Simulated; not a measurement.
# NaF: structure types compared

Which of 2 starting structures gives the lowest energy for NaF? Each is relaxed alike.

Program: an electronic-structure code. Level of theory: DFT PBE, scalar-relativistic, plane waves, PAW. These are calculated values, not measurements.

3 further runs of the same task are left out: 3 set aside as unsound or not needed.

## (1) The starting structure

The structure is hexagonal, space group P6_3/mmc (No. 194). Conventional cell: a = 3.336 Å, b = 3.336 Å, c = 4.765 Å, α = 90.00°, β = 90.00°, γ = 120.00°. Na (site symmetry -3m) has 6 F at 2.26 Å and 2 Na at 2.38 Å as nearest neighbours. Around F (site symmetry -6m2) lie 6 Na at 2.26 Å.

As a file:

```cif
data_structure
_symmetry_space_group_name_H-M 'P6_3/mmc'
_symmetry_Int_Tables_number 194
_cell_length_a 3.3358
_cell_length_b 3.3358
_cell_length_c 4.7654
_cell_angle_alpha 90.000
_cell_angle_beta 90.000
_cell_angle_gamma 120.000
_cell_volume 45.92
loop_
_atom_site_label
_atom_site_type_symbol
_atom_site_symmetry_multiplicity
_atom_site_Wyckoff_symbol
_atom_site_fract_x
_atom_site_fract_y
_atom_site_fract_z
_atom_site_occupancy
Na1 Na 2 a 0.00000 0.00000 0.00000 1
F1 F 2 c 0.33333 0.66667 0.25000 1
```

This is candidate A: nickel arsenide type (P6_3/mmc, No. 194).

## (2) A first look at the start (candidate A)

The input, input.yaml:

```yaml
crystal:
  lattice:
    - [3.3357956169, 0.0, 0.0]
    - [-1.6678978085, 2.8888837461, 0.0]
    - [0.0, 0.0, 4.7654227096]
  atoms:
    - { symbol: Na, position: [0.0, 0.0, 0.0] }
    - { symbol: Na, position: [0.0, 0.0, 0.5] }
    - { symbol: F, position: [0.3333333333, 0.6666666667, 0.25] }
    - { symbol: F, position: [0.6666666667, 0.3333333333, 0.75] }
basis:
  ecutwfc: 420
kpoints:
  mp_grid: { grid: [6, 6, 4] }
hamiltonian:
  xc: pbe
scf:
  occupations: { method: gaussian, width: 0.1 }
  lower_state_search: "off"
output:
  forces: true
  stress: true
  eigenvalues: true
```

Run with:

```bash
$ dft run input.yaml --threads 1 --pin off --max-ram 2560MiB --backend cpu --events-out ev --progress --plain --runs-dir out
```

Log, cut to the lines that bear on the results:

```text
Warning: RAYON_NUM_THREADS=1 ignored (pool sized by the plan → 1); use --threads N
[...]
Pseudopotentials: kind: paw
Pseudopotential: Na, paw, valence charge 9, recommended cutoff 420 eV (normal), Na.paw
Pseudopotential: F, paw, valence charge 7, recommended cutoff 420 eV (normal), F.paw
Functional definition: PBE
[...]
Crystal: 4 atoms, lattice volume = 45.923 Å³
Basis set: ecut = 420 eV, 915 PW (Γ), exchange–correlation on 48×48×64 points (8 copies of the dense FFT grid, shifted against one another)
Bands: 20, of which v1, the nominal top of the filled ones, is band 16 counted from 1 (15 counted from 0)
Symmetry: 24 space group operations
Space group: P63/mmc (ITA 194), of the structure as read, at distance tolerance 3.6e-5 Å
[...]
E sigma→0 (E₀):  -4594.160396 eV
Fermi energy:    5.215426 eV
[...]
--- Forces (eV/Å), atoms counted from 1 ---
  atom   1  Na     0.00000000     0.00000000     0.00000000
  atom   2  Na     0.00000000    -0.00000000     0.00000000
  atom   3  F      0.00000000    -0.00000000     0.00000000
  atom   4  F     -0.00000000     0.00000000     0.00000000
[...]
--- Stress (GPa, compression-positive) ---
        1.589103      -0.000000       0.000000
       -0.000000       1.589103       0.000000
        0.000000       0.000000      20.734991
  P = ⅓ Tr σ = 7.9711 GPa (79.711 kbar)
--- Band table (eV; the first three rows and the last of 21) ---
  k-point 0: bands = ["-45.7511", "-45.6173", "-18.6487", "-17.5734", "-17.5734", "-17.5732", "-17.4461", "-17.4461", "-17.3187", "-16.6929", "0.1052", "1.1881", "1.1881", "1.6274", "1.6274", "1.9600", "8.4709", "13.1589", "16.4016", "20.7856"]
[...]
```

It took 0.84 s on 1 thread of Arm Neoverse V2, shared host; peak memory 0.27 GiB.

From the probe: pressure 8.0 GPa, largest force 0.00 eV/Å, gap on this mesh 6.51 eV. Stress or forces are large, so a loose relaxation on a coarse mesh comes first.

## (3) A loose first relaxation (candidate A)

Changes to input.yaml since step 2:

```diff
@@ -23 +23,6 @@
   eigenvalues: true
+relax:
+  adjacent_minimum: "off"
+  f_tol: 0.04
+  max_steps: 70
+  cell: { stress_tol: 0.4 }
```

Run with:

```bash
$ dft run input.yaml --threads 1 --pin off --max-ram 2560MiB --backend cpu --events-out ev --progress --plain --runs-dir out
```

Log:

```text
Warning: RAYON_NUM_THREADS=1 ignored (pool sized by the plan → 1); use --threads N
Engine: dft, aarch64-unknown-linux-gnu
[... 4 set-up lines as earlier in the session ...]
  parameter kappa = 0.804
  parameter beta = 0.06672455060314922
  exchange = pbe_x(kappa = kappa, mu = beta*pi^2/3)
  correlation = pbe_c(beta = beta)
Crystal: 4 atoms, lattice volume = 45.923 Å³
Basis set: ecut = 420 eV, 915 PW (Γ), exchange–correlation on 48×48×64 points (8 copies of the dense FFT grid, shifted against one another)
Bands: 20, of which v1, the nominal top of the filled ones, is band 16 counted from 1 (15 counted from 0)
[... 2 set-up lines as earlier in the session ...]
k-points: 21 of 144
Non-local potential: Na, projectors of the file, l = 0: 3, l = 1: 2, l = 2: 1
Non-local potential: F, projectors of the file, l = 0: 2, l = 1: 2, l = 2: 1
PAW form: soft (Blöchl's): semilocal exchange-correlation on the pseudo side does not see the compensation charge
PAW one-centre angular grid: Na, 110 points (default); XC on 64 Gauss nodes
PAW one-centre angular grid: F, 110 points (default); XC on 64 Gauss nodes
Initial density: superposition of atomic densities (neutral atoms: chi_scale 0, normalization atom), corrected by the library's trained network
Initial wavefunctions: pseudopotential atomic-orbital guess
Functional: x = pbe(κ = 0.804, μ = 0.2195149727645171), c = pbe(β = 0.06672455060314922)
SCF iter   1: F=—  HF=-4594.161316 eV  |F-HF|=—  |Δ(HF+E_count)|=         —  Δρ=1.50e-3  dr2=6.71e-4  ethr=1.77e-3  ⟨swp⟩=5.1  Hψ=1831  notcnv=0
preconditioner: auto → Resta (q_TF=auto, 2.569 Å⁻¹)  ε∞=2.4  [insulator: Δε(μ)=6.541 eV  Ē_g=24.370 eV  σ=0.100 eV  W_gap=1.00  n_scr=20 (ndim 8)  ℏωp=29.0 eV  f_vac=0.111  D(μ)=0.00/eV (n_scr^D=0)  ε∞_Penn≈2.4]
SCF iter   2: F=—  HF=-4594.160527 eV  |F-HF|=—  |Δ(HF+E_count)|=   7.89e-4  Δρ=7.56e-4  dr2=1.15e-4  ethr=2.10e-6  ⟨swp⟩=2.0  Hψ=922  notcnv=0
SCF iter   3: F=—  HF=-4594.160592 eV  |F-HF|=—  |Δ(HF+E_count)|=   6.50e-5  Δρ=2.69e-4  dr2=2.18e-5  ethr=3.58e-7  ⟨swp⟩=2.1  Hψ=712  notcnv=0
SCF iter   4: F=—  HF=-4594.160394 eV  |F-HF|=—  |Δ(HF+E_count)|=   1.98e-4  Δρ=7.60e-5  dr2=1.91e-6  ethr=6.83e-8  ⟨swp⟩=2.1  Hψ=702  notcnv=0
iter 5 did not close the SCF: its close was put off for the readings that it lacked (scf_convergence_deferred on its scf_iter line)
SCF iter   5: F=-4594.160396 eV  HF=-4594.160396 eV  |F-HF|=5.71e-8  |Δ(HF+E_count)|=   1.76e-6  Δρ=2.02e-5  dr2=8.62e-8  ethr=5.96e-9  ⟨swp⟩=2.0  Hψ=733  notcnv=0
SCF iter   6: F=-4594.160396 eV  HF=-4594.160396 eV  |F-HF|=6.95e-8  |Δ(HF+E_count)|=   3.50e-8  Δρ=1.69e-5  dr2=5.33e-8  ethr=2.69e-10  ⟨swp⟩=2.4  Hψ=1596  notcnv=0
SCF 1 converged in 6 iterations: F = -4594.160396 eV  dr2 = 5.33e-8
relax step   1: F+E_penalty+E_count = -4594.16039589 eV  Δ(F+E_penalty+E_count) = +0.000e0 eV  max|allowed force component| = 2.024e-18 eV/Å  Δτ_max = 0.0000 Å  P = +7.971 GPa  Ω = 45.923 Å³  (6 SCF iters, dr2 threshold 1.00e-7 eV, accepted)
Crystal: 4 atoms, lattice volume = 46.991 Å³
Basis set: ecut = 420 eV, 929 PW (Γ), exchange–correlation on 48×48×64 points (8 copies of the dense FFT grid, shifted against one another)
Initial density: handed on by an earlier stage of this run
Initial wavefunctions: those handed on with the density
iter 1 solved again at ethr=9.09e-6 eV; its pass at ethr=3.10e-3 eV (dr2=2.91e-3 eV) is discarded
SCF iter   1: F=—  HF=-4594.354619 eV  |F-HF|=—  |Δ(HF+E_count)|=         —  Δρ=3.72e-3  dr2=2.98e-3  ethr=9.09e-6  ⟨swp⟩=2.4  Hψ=2502  notcnv=0
preconditioner: auto → Resta (q_TF=auto, 2.559 Å⁻¹)  ε∞=2.4  [insulator: Δε(μ)=6.534 eV  Ē_g=24.152 eV  σ=0.100 eV  W_gap=1.00  n_scr=22 (ndim 8)  ℏωp=28.7 eV  f_vac=0.116  D(μ)=0.00/eV (n_scr^D=0)  ε∞_Penn≈2.4]
SCF iter   2: F=—  HF=-4594.354344 eV  |F-HF|=—  |Δ(HF+E_count)|=   2.75e-4  Δρ=2.04e-3  dr2=7.54e-4  ethr=9.09e-6  ⟨swp⟩=2.3  Hψ=716  notcnv=0
SCF iter   3: F=—  HF=-4594.354397 eV  |F-HF|=—  |Δ(HF+E_count)|=   5.24e-5  Δρ=6.73e-4  dr2=1.39e-4  ethr=2.36e-6  ⟨swp⟩=2.0  Hψ=540  notcnv=0
SCF iter   4: F=—  HF=-4594.354582 eV  |F-HF|=—  |Δ(HF+E_count)|=   1.85e-4  Δρ=1.22e-4  dr2=5.77e-6  ethr=4.34e-7  ⟨swp⟩=2.0  Hψ=549  notcnv=0
SCF iter   5: F=—  HF=-4594.354584 eV  |F-HF|=—  |Δ(HF+E_count)|=   1.79e-6  Δρ=4.55e-5  dr2=6.28e-7  ethr=1.80e-8  ⟨swp⟩=2.0  Hψ=542  notcnv=0
SCF iter   6: F=-4594.354585 eV  HF=-4594.354585 eV  |F-HF|=2.12e-8  |Δ(HF+E_count)|=   8.49e-7  Δρ=4.51e-6  dr2=6.48e-9  ethr=1.25e-9  ⟨swp⟩=4.8  Hψ=1568  notcnv=0
SCF 2 converged in 6 iterations: F = -4594.354585 eV  dr2 = 6.48e-9
relax step   2: F+E_penalty+E_count = -4594.35458479 eV  Δ(F+E_penalty+E_count) = -1.942e-1 eV  max|allowed force component| = 2.927e-18 eV/Å  Δτ_max = 0.0000 Å  P = +6.014 GPa  Ω = 46.991 Å³  energy of the carried Pulay correction = -3.522e-3 eV  (6 SCF iters, dr2 threshold 4.00e-7 eV, accepted)
Crystal: 4 atoms, lattice volume = 48.871 Å³
Basis set: ecut = 420 eV, 965 PW (Γ), exchange–correlation on 48×48×64 points (8 copies of the dense FFT grid, shifted against one another)
iter 1 solved again at ethr=2.08e-5 eV; its pass at ethr=3.10e-3 eV (dr2=6.65e-3 eV) is discarded
SCF iter   1: F=—  HF=-4594.511957 eV  |F-HF|=—  |Δ(HF+E_count)|=         —  Δρ=4.79e-3  dr2=6.74e-3  ethr=2.08e-5  ⟨swp⟩=2.1  Hψ=2412  notcnv=0
preconditioner: auto → Resta (q_TF=auto, 2.542 Å⁻¹)  ε∞=2.4  [insulator: Δε(μ)=6.443 eV  Ē_g=23.814 eV  σ=0.100 eV  W_gap=1.00  n_scr=22 (ndim 8)  ℏωp=28.1 eV  f_vac=0.118  D(μ)=0.00/eV (n_scr^D=0)  ε∞_Penn≈2.4]
SCF iter   2: F=—  HF=-4594.510427 eV  |F-HF|=—  |Δ(HF+E_count)|=   1.53e-3  Δρ=2.63e-3  dr2=1.54e-3  ethr=2.08e-5  ⟨swp⟩=2.6  Hψ=751  notcnv=0
SCF iter   3: F=—  HF=-4594.510276 eV  |F-HF|=—  |Δ(HF+E_count)|=   1.51e-4  Δρ=8.57e-4  dr2=2.79e-4  ethr=4.80e-6  ⟨swp⟩=2.2  Hψ=591  notcnv=0
SCF iter   4: F=—  HF=-4594.510784 eV  |F-HF|=—  |Δ(HF+E_count)|=   5.09e-4  Δρ=2.26e-4  dr2=2.10e-5  ethr=8.71e-7  ⟨swp⟩=2.0  Hψ=538  notcnv=0
SCF iter   5: F=—  HF=-4594.510787 eV  |F-HF|=—  |Δ(HF+E_count)|=   2.78e-6  Δρ=7.43e-5  dr2=1.77e-6  ethr=6.56e-8  ⟨swp⟩=2.0  Hψ=546  notcnv=0
SCF iter   6: F=-4594.510790 eV  HF=-4594.510790 eV  |F-HF|=5.61e-8  |Δ(HF+E_count)|=   2.39e-6  Δρ=7.15e-6  dr2=1.65e-8  ethr=1.25e-9  ⟨swp⟩=5.8  Hψ=1879  notcnv=0
SCF 3 converged in 6 iterations: F = -4594.510790 eV  dr2 = 1.65e-8
relax step   3: F+E_penalty+E_count = -4594.51078971 eV  Δ(F+E_penalty+E_count) = -1.562e-1 eV  max|allowed force component| = 3.469e-18 eV/Å  Δτ_max = 0.0000 Å  P = +2.661 GPa  Ω = 48.871 Å³  energy of the carried Pulay correction = -9.421e-3 eV  (6 SCF iters, dr2 threshold 4.00e-7 eV, accepted)
[... 11 lines left out ...]
relax step   4: F+E_penalty+E_count = -4594.56492108 eV  Δ(F+E_penalty+E_count) = -5.413e-2 eV  max|allowed force component| = 2.313e-18 eV/Å  Δτ_max = 0.0000 Å  P = +0.015 GPa  Ω = 50.087 Å³  energy of the carried Pulay correction = -1.322e-2 eV  (6 SCF iters, dr2 threshold 4.00e-7 eV, accepted)
[... 9 lines left out ...]
relax step   5: F+E_penalty+E_count = -4594.56550702 eV  Δ(F+E_penalty+E_count) = -5.859e-4 eV  max|allowed force component| = 1.536e-18 eV/Å  Δτ_max = 0.0000 Å  P = -0.032 GPa  Ω = 50.026 Å³  energy of the carried Pulay correction = -1.308e-2 eV  (4 SCF iters, dr2 threshold 4.00e-7 eV, accepted)
[... 11 lines left out ...]
relax step   6: F+E_penalty+E_count = -4594.64902915 eV  Δ(F+E_penalty+E_count) = -8.352e-2 eV  max|allowed force component| = 3.325e-18 eV/Å  Δτ_max = 0.0000 Å  P = +2.232 GPa  Ω = 50.026 Å³  stress off target by 5.27e0 GPa  SCF on the basis re-selected at this cell (its energy is not comparable with the rows above)  (6 SCF iters)
[... 12 lines left out ...]
relax step   7: F+E_penalty+E_count = -4594.67494897 eV  Δ(F+E_penalty+E_count) = -2.592e-2 eV  max|allowed force component| = 1.879e-18 eV/Å  Δτ_max = 0.0000 Å  P = +0.682 GPa  Ω = 51.433 Å³  energy of the carried Pulay correction = -4.592e-3 eV  (6 SCF iters, dr2 threshold 4.00e-7 eV, accepted)
[... 10 lines left out ...]
relax step   8: F+E_penalty+E_count = -4594.67614671 eV  Δ(F+E_penalty+E_count) = -1.198e-3 eV  max|allowed force component| = 5.638e-18 eV/Å  Δτ_max = 0.0000 Å  P = -0.097 GPa  Ω = 52.175 Å³  energy of the carried Pulay correction = -7.516e-3 eV  (5 SCF iters, dr2 threshold 4.00e-7 eV, accepted)
iter 1 solved again at ethr=1.00e-7 eV; its pass at ethr=3.10e-3 eV (dr2=3.21e-5 eV) is discarded
SCF iter   1: F=—  HF=-4594.682627 eV  |F-HF|=—  |Δ(HF+E_count)|=         —  Δρ=8.40e-4  dr2=3.96e-5  ethr=1.00e-7  ⟨swp⟩=2.6  Hψ=2795  notcnv=0
preconditioner: auto → Resta (q_TF=auto, 2.515 Å⁻¹)  ε∞=2.4  [insulator: Δε(μ)=6.007 eV  Ē_g=23.306 eV  σ=0.100 eV  W_gap=1.00  n_scr=22 (ndim 8)  ℏωp=27.2 eV  f_vac=0.141  D(μ)=0.00/eV (n_scr^D=0)  ε∞_Penn≈2.4]
SCF iter   2: F=—  HF=-4594.685444 eV  |F-HF|=—  |Δ(HF+E_count)|=   2.82e-3  Δρ=3.94e-4  dr2=1.32e-5  ethr=1.00e-7  ⟨swp⟩=2.0  Hψ=642  notcnv=0
SCF iter   3: F=—  HF=-4594.686163 eV  |F-HF|=—  |Δ(HF+E_count)|=   7.19e-4  Δρ=1.95e-4  dr2=1.70e-6  ethr=4.14e-8  ⟨swp⟩=2.1  Hψ=548  notcnv=0
SCF iter   4: F=—  HF=-4594.686384 eV  |F-HF|=—  |Δ(HF+E_count)|=   2.22e-4  Δρ=3.65e-5  dr2=7.97e-8  ethr=5.32e-9  ⟨swp⟩=2.6  Hψ=727  notcnv=0
SCF iter   5: F=-4594.686391 eV  HF=-4594.686391 eV  |F-HF|=5.72e-8  |Δ(HF+E_count)|=   6.31e-6  Δρ=3.50e-6  dr2=1.47e-9  ethr=8.00e-12  ⟨swp⟩=2.8  Hψ=1612  notcnv=0
SCF 9 converged in 5 iterations: F = -4594.686391 eV  dr2 = 1.47e-9
relax step   9: F+E_penalty+E_count = -4594.68639081 eV  Δ(F+E_penalty+E_count) = -1.024e-2 eV  max|allowed force component| = 4.626e-18 eV/Å  Δτ_max = 0.0000 Å  P = +0.045 GPa  Ω = 52.175 Å³  stress off target by 3.03e-1 GPa  SCF on the basis re-selected at this cell (its energy is not comparable with the rows above)  (5 SCF iters)
basis re-selected at this cell: Δ(F+E_penalty+E_count) = -1.024e-2 eV, ΔP = +0.142 GPa vs the last step (what re-selecting the basis moved, of the pressure what is left beyond the Pulay correction that the steps carried, after the strain that the cell walked since its last selection, with what the two solves' SCF thresholds leave and, on support functions, any second-order correction that the steps lacked; it is no measure of the basis error at this ecutwfc). This SCF's stress stands 3.03e-1 GPa from its target on what of the cell is left free (relax.cell.stress_tol is 4.00e-1 GPa) and its largest allowed force component is 4.63e-18 eV/Å (relax.f_tol is 4.00e-2 eV/Å): within both
SCF converged after 5 iterations
Free energy (F): -4594.686391 eV
Harris-Foulkes:  -4594.686391 eV  (|F-HF|=5.72e-8)
Internal energy: -4594.686391 eV  (E = F + TS)
E sigma→0 (E₀):  -4594.686391 eV
Fermi energy:    3.761006 eV
--- Per-component energies (eV) ---
  E_band       = -481.352137
  E_kinetic    = 657.511377
  E_local      = -3461.842152  (includes V_loc(G=0)·N_el)
  E_nonlocal   = 377.168645
  E_hartree    = 1232.559564
  E_xc         = -240.141938
  E_vxc        = -308.006201  (∫ρ·V_xc dr)
  E_paw        = -927.155713  (= ΣΔE_a)
  E_vpaw       = -211.308120  (= ΣTr[D̂ρ^β])
  E_aug_tail   = 0.004325  (compensation charges beyond the density's cutoff)
  E_ewald      = -2232.790499
  E_smearing   = -0.000000  (= −TS)
  E_closure    = 0.000000  (closes the sum)
  Σ components = -4594.686391   (vs F -4594.686391, Δ=0.00e0)
--- Forces (eV/Å), atoms counted from 1 ---
  atom   1  Na     0.00000000     0.00000000    -0.00000000
  atom   2  Na     0.00000000     0.00000000     0.00000000
  atom   3  F      0.00000000     0.00000000     0.00000000
  atom   4  F     -0.00000000    -0.00000000    -0.00000000
  max |Σ_I F_I| component: 1.16e-18 eV/Å
--- Stress (GPa, compression-positive) ---
       -0.083851      -0.000000      -0.000000
       -0.000000      -0.083851      -0.000000
       -0.000000      -0.000000       0.303229
  P = ⅓ Tr σ = 0.0452 GPa (0.452 kbar)
--- Band table (eV; the first three rows and the last of 21) ---
  k-point 0: bands = ["-46.6912", "-46.6688", "-19.2591", "-18.5602", "-18.5602", "-18.5316", "-18.5316", "-18.5068", "-18.3879", "-17.6715", "-0.8267", "0.5786", "0.5786", "0.5814", "0.7597", "0.7597", "6.7611", "11.1802", "12.3194", "17.5248"]
  k-point 1: bands = ["-46.6879", "-46.6721", "-19.1942", "-18.7530", "-18.5560", "-18.5560", "-18.5358", "-18.5358", "-18.1475", "-17.7318", "-0.6582", "0.3229", "0.6049", "0.6049", "0.7332", "0.7332", "7.2539", "9.9946", "13.5204", "16.7692"]
  k-point 2: bands = ["-46.6800", "-46.6800", "-19.0132", "-19.0132", "-18.5459", "-18.5459", "-18.5459", "-18.5459", "-17.9006", "-17.9006", "-0.2094", "-0.2094", "0.6685", "0.6685", "0.6685", "0.6685", "8.4718", "8.4718", "15.1860", "15.1860"]
  k-point 20: bands = ["-46.6702", "-46.6702", "-18.9243", "-18.9243", "-18.6274", "-18.6274", "-18.6097", "-18.6097", "-17.8371", "-17.8371", "-0.3136", "-0.3136", "-0.0920", "-0.0920", "0.3471", "0.3471", "13.2358", "13.2358", "13.6980", "13.6980"]
--- Relaxed structure (7 steps of the walk, 7 accepted, 2 SCFs on fresh bases) ---
  F+E_penalty+E_count = -4594.68639081 eV   max|allowed force component| = 4.626e-18 eV/Å   (the final SCF, on the basis selected at the relaxed cell)
  cell:  # Å, volume = 52.1749 Å³
    - [3.257739562177269, 2.8191945549588664e-11, -1.2707709822663902e-34]
    - [-1.6288697811130497, 2.8212852197450142, 7.648584267940035e-35]
    - [1.6018122968799395e-34, 2.1357497291732525e-35, 5.676733055894141]
  atoms:
    - { symbol: Na, position: [1.355193052084846e-34, -8.619824997142721e-35, 7.577750948413087e-36] }
    - { symbol: Na, position: [2.8090357596330475e-34, 8.428852036067833e-35, 0.49999999999999994] }
    - { symbol: F, position: [0.33333333333333337, 0.6666666666666666, 0.24999999999999997] }
    - { symbol: F, position: [0.6666666666666666, 0.3333333333333333, 0.75] }
```

It took 8.5 s on 1 thread of Arm Neoverse V2, shared host; peak memory 0.29 GiB.

Step by step:

| step | energy from step 1 (eV/cell) | largest force component (eV/Å) | pressure (GPa) | volume (Å³) |
| --- | --- | --- | --- | --- |
| 1 | 0.0000 | 0.0000 | 7.97 | 45.92 |
| 2 | -0.1942 | 0.0000 | 6.01 | 46.99 |
| 3 | -0.3504 | 0.0000 | 2.66 | 48.87 |
| 4 | -0.4045 | 0.0000 | 0.01 | 50.09 |
| 5 | -0.4051 | 0.0000 | -0.03 | 50.03 |
| 6 | -0.4886 | 0.0000 | 2.23 | 50.03 |
| 7 | -0.5146 | 0.0000 | 0.68 | 51.43 |
| 8 | -0.5158 | 0.0000 | -0.10 | 52.17 |
| 9 | -0.5260 | 0.0000 | 0.05 | 52.17 |

Step 1 is the start. Steps 6, 9 each repeat the geometry before them on a plane-wave basis chosen anew, so the energy can jump there without any move.

|  | before | after | change |
| --- | --- | --- | --- |
| a (Å) | 3.336 | 3.258 | -2.3 % |
| b (Å) | 3.336 | 3.258 | -2.3 % |
| c (Å) | 4.765 | 5.677 | +19.1 % |
| volume (Å³/atom) | 11.48 | 13.04 | +13.6 % |
| shortest distance (Å) | 2.265 | 2.356 | +4.0 % |
| space group (0.01 Å) | P6_3/mmc | P6_3/mmc | same |

The run keeps the 24 symmetry operations of the start, so it could not have lowered the symmetry.

[end of part 1 of 4]
